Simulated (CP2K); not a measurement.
# C3H4B (SMILES BC1=C[CH]1) at GFN1-xTB

Aim: the vertical ionisation energy of C3H4B at GFN1-xTB, from 2 runs. 

The results are computed with CP2K 2026.2.

2 further runs of the same task are left out: 2 set aside as unsound or not needed.

## 1. Starting point

The species is C3H4B (8 atoms), meant as a doublet with charge 0. SMILES: `BC1=C[CH]1`. The shape is that of a GFN2-xTB optimisation.

Bond lengths: B1–C2 1.479 Å, C2–C3 1.447 Å, C2–C4 1.446 Å, C3–C4 1.331 Å, B1–H5 1.173 Å, B1–H6 1.173 Å, C3–H7 1.064 Å, C4–H8 1.064 Å. Some angles: B1–C2–C3 152.5°, B1–C2–C4 152.7°, C3–C2–C4 54.8°, C2–C3–C4 62.6°, C2–C4–C3 62.6°, C2–B1–H5 119.5°, C2–B1–H6 119.6°, C2–C3–H7 149.3°, C4–C3–H7 148.1°, C2–C4–H8 149.1°.

## 2. Energy and forces at GFN1-xTB

Input file gas.inp:

```
&GLOBAL
  PROJECT_NAME gas
  RUN_TYPE ENERGY_FORCE
  PRINT_LEVEL MEDIUM
&END GLOBAL

&FORCE_EVAL
  METHOD Quickstep
  &DFT
    CHARGE 0
    MULTIPLICITY 2
    UNRESTRICTED_KOHN_SHAM T
    &QS
      METHOD XTB
      EPS_DEFAULT 1.0E-10
      &XTB
        GFN_TYPE TBLITE
        &TBLITE
          METHOD GFN1
        &END TBLITE
        CHECK_ATOMIC_CHARGES F
      &END XTB
    &END QS
    &POISSON
      PERIODIC NONE
      POISSON_SOLVER ANALYTIC
    &END POISSON
    &SCF
      SCF_GUESS ATOMIC
      EPS_SCF 1.0E-06
      MAX_SCF 150
      ADDED_MOS 8
      &DIAGONALIZATION
        ALGORITHM STANDARD
      &END DIAGONALIZATION
      &MIXING
        METHOD DIRECT_P_MIXING
        ALPHA 0.4
      &END MIXING
      &SMEAR ON
        METHOD FERMI_DIRAC
        ELECTRONIC_TEMPERATURE [K] 300
      &END SMEAR
    &END SCF
    &PRINT
      &MOMENTS
        PERIODIC F
        REFERENCE COM
        MAX_MOMENT 1
      &END MOMENTS
      &MO ON
        ENERGIES T
        OCCUPATION_NUMBERS T
        NDIGITS 6
        &EACH
          QS_SCF 0
        &END EACH
        ADD_LAST NUMERIC
      &END MO
      &HIRSHFELD OFF
      &END HIRSHFELD
    &END PRINT
  &END DFT
  &SUBSYS
    &CELL
      ABC [angstrom] 19.9 19.8 18.7
      PERIODIC NONE
    &END CELL
    &COORD
      SCALED T
      B    0.45462161   0.55975051   0.47022594
      C    0.49267286   0.49907424   0.49233984
      C    0.55047839   0.45484545   0.48908850
      C    0.50108442   0.43788889   0.53360668
      H    0.47785729   0.59663687   0.42783984
      H    0.40161608   0.57033131   0.49530989
      H    0.59838392   0.44319192   0.46705053
      H    0.48195075   0.40336313   0.57216016
    &END COORD
  &END SUBSYS
  &PRINT
    &FORCES ON
    &END FORCES
  &END PRINT
&END FORCE_EVAL
```

Started as:

```bash
$ OMP_NUM_THREADS=1 cp2k.psmp gas.inp > gas.out
```

Log:

```text
CP2K| version string:                                       CP2K version 2026.2
[...]
 GLOBAL| Method name                                                        CP2K
[...]
 GLOBAL| Run type                                                   ENERGY_FORCE
[...]
                             - Atoms:                                          8
[...]
                             - Spherical basis functions:                     24
[...]
 Number of electrons:                                                         10
[...]
  *** SCF run converged in    13 steps ***
[...]
  Fermi energy:                                                -0.34672834851131
[...]
 TB_DIPOLE| Moment [Debye]          1.33168516      -2.11387110       0.72330824
 TB_DIPOLE| Derivative [a.u.]       0.00000000       0.00000000       0.00000000
[...]
 ENERGY| Total FORCE_EVAL ( QS ) energy [hartree]             -9.718865524801481
 FORCES| Atomic forces [hartree/bohr]
 FORCES|   Atom     x               y               z               |f|
 FORCES|      1  3.65936735E-03 -6.09569914E-03  2.21110768E-03   7.44563728E-03
 FORCES|      2  3.36864103E-03 -4.94216393E-03  1.51842518E-03   6.17076509E-03
 FORCES|      3 -6.44118340E-03  4.13947551E-03  7.53860440E-04   7.69366016E-03
 FORCES|      4 -3.96139196E-04  6.10516681E-03 -4.17022457E-03   7.40410433E-03
 FORCES|      5  2.27583042E-03  3.31236079E-03 -3.73981395E-03   5.48974922E-03
 FORCES|      6 -4.70579663E-03  8.12804404E-04  2.24424505E-03   5.27653379E-03
 FORCES|      7  3.85320450E-03 -6.87103162E-04 -1.70194039E-03   4.26800852E-03
 FORCES|      8 -1.61392406E-03 -2.64484127E-03  2.88434056E-03   4.23312611E-03
 FORCES| Sum     6.57026517E-17 -1.68268177E-16  2.68882139E-17
 FORCES| Total atomic force                                       1.82630758E-16
[...]
```

Run time: 0.45 s. Hardware: 1 thread of Arm Neoverse N1, shared host; peak memory 0.14 GiB.

## 3. The singlet cation

Input file mol.inp:

```
&GLOBAL
    PROJECT_NAME mol
    RUN_TYPE ENERGY_FORCE
    PRINT_LEVEL MEDIUM
&END GLOBAL

&FORCE_EVAL
    METHOD QS
    &DFT
        CHARGE 1
        MULTIPLICITY 1
        &QS
            METHOD XTB
            EPS_DEFAULT 1.0E-10
            &XTB
                GFN_TYPE TBLITE
                &TBLITE
                    METHOD GFN1
                &END TBLITE
                CHECK_ATOMIC_CHARGES F
            &END XTB
        &END QS
        &POISSON
            PERIODIC NONE
            POISSON_SOLVER ANALYTIC
        &END POISSON
        &SCF
            SCF_GUESS ATOMIC
            EPS_SCF 1.0E-06
            MAX_SCF 150
            ADDED_MOS 4
            &DIAGONALIZATION
                ALGORITHM STANDARD
            &END DIAGONALIZATION
            &MIXING
                METHOD DIRECT_P_MIXING
                ALPHA 0.4
            &END MIXING
            &SMEAR ON
                METHOD FERMI_DIRAC
                ELECTRONIC_TEMPERATURE [K] 300
            &END SMEAR
        &END SCF
        &PRINT
            &MOMENTS
                PERIODIC F
                REFERENCE COM
                MAX_MOMENT 1
            &END MOMENTS
            &MO ON
                ENERGIES T
                OCCUPATION_NUMBERS T
                NDIGITS 6
                &EACH
                    QS_SCF 0
                &END EACH
                ADD_LAST NUMERIC
            &END MO
            &HIRSHFELD OFF
            &END HIRSHFELD
        &END PRINT
    &END DFT
    &SUBSYS
        &CELL
            ABC [angstrom] 19.9 19.8 18.7
            PERIODIC NONE
        &END CELL
        &COORD
            SCALED T
            B    0.45462161   0.55975051   0.47022594
            C    0.49267286   0.49907424   0.49233984
            C    0.55047839   0.45484545   0.48908850
            C    0.50108442   0.43788889   0.53360668
            H    0.47785729   0.59663687   0.42783984
            H    0.40161608   0.57033131   0.49530989
            H    0.59838392   0.44319192   0.46705053
            H    0.48195075   0.40336313   0.57216016
        &END COORD
    &END SUBSYS
    &PRINT
        &FORCES ON
        &END FORCES
    &END PRINT
&END FORCE_EVAL
```

Started as:

```bash
$ OMP_NUM_THREADS=1 cp2k.psmp mol.inp > mol.out
```

Log:

```text
CP2K| version string:                                       CP2K version 2026.2
[...]
 GLOBAL| Method name                                                        CP2K
[...]
 GLOBAL| Run type                                                   ENERGY_FORCE
[...]
                             - Atoms:                                          8
[...]
                             - Spherical basis functions:                     24
[...]
 Number of electrons:                                                         18
[...]
  *** SCF run converged in    12 steps ***
[...]
  Fermi energy:                                                -0.63608480081229
[...]
 TB_DIPOLE| Moment [Debye]          0.57474589      -0.91488228       0.30938986
 TB_DIPOLE| Derivative [a.u.]       0.00000000       0.00000000       0.00000000
[...]
 ENERGY| Total FORCE_EVAL ( QS ) energy [hartree]             -9.236636550774493
 FORCES| Atomic forces [hartree/bohr]
 FORCES|   Atom     x               y               z               |f|
 FORCES|      1 -2.81213696E-02  4.43967582E-02 -1.51241999E-02   5.46866071E-02
 FORCES|      2  6.86378261E-02 -1.08332711E-01  3.68735757E-02   1.33442078E-01
 FORCES|      3 -1.06998326E-02  3.86968429E-02 -2.20101852E-02   4.57862460E-02
 FORCES|      4 -3.36628359E-02  3.08615542E-02 -1.60443979E-03   4.56967862E-02
 FORCES|      5  2.21000699E-03  5.37672811E-04 -1.32927893E-03   2.63442697E-03
 FORCES|      6 -1.69136403E-03 -1.13558496E-03  1.42343071E-03   2.48524052E-03
 FORCES|      7  7.29477785E-03 -5.76917090E-04 -3.93959994E-03   8.31065971E-03
 FORCES|      8 -3.96720881E-03 -4.44761456E-03  5.71069747E-03   8.25421629E-03
 FORCES| Sum    -2.81892565E-16 -1.47451495E-17  9.97465999E-17
 FORCES| Total atomic force                                       2.99383069E-16
[...]
```

It took 0.44 s on 1 thread of Arm Neoverse N1, shared host; peak memory 0.14 GiB.

## 4. Results

Level: GFN1-xTB.

| quantity | value |
| --- | --- |
| doublet C3H4B: total energy | -9.71887 Eh |
| doublet C3H4B: dipole moment (from atomic charges alone) | 2.60 D |
| doublet C3H4B: HOMO energy (highest over α and β) | -9.65 eV |
| doublet C3H4B: LUMO energy (lowest over α and β) | -9.22 eV |
| doublet C3H4B: largest force on an atom | 0.396 eV/Å |
| singlet cation: total energy | -9.23664 Eh |
| singlet cation: HOMO energy | -17.99 eV |
| singlet cation: LUMO energy | -16.62 eV |
| singlet cation: HOMO–LUMO gap | 1.37 eV |
| singlet cation: largest force on an atom | 6.862 eV/Å |
| vertical ionisation energy (to the singlet cation) | 13.122 eV |

The vertical ionisation energy comes to 13.12 eV (1266 kJ/mol). The largest force (doublet C3H4B) is 0.40 eV/Å: the shape isn't a stationary point for this species at this level. Only the singlet of the ionised species was computed; a triplet could lie lower. xTB total energies overstate such differences by several eV unless an empirical shift is taken off; none is applied here. The dipole (doublet C3H4B) comes from point charges on the atoms alone, without atomic dipoles, so it is partial.
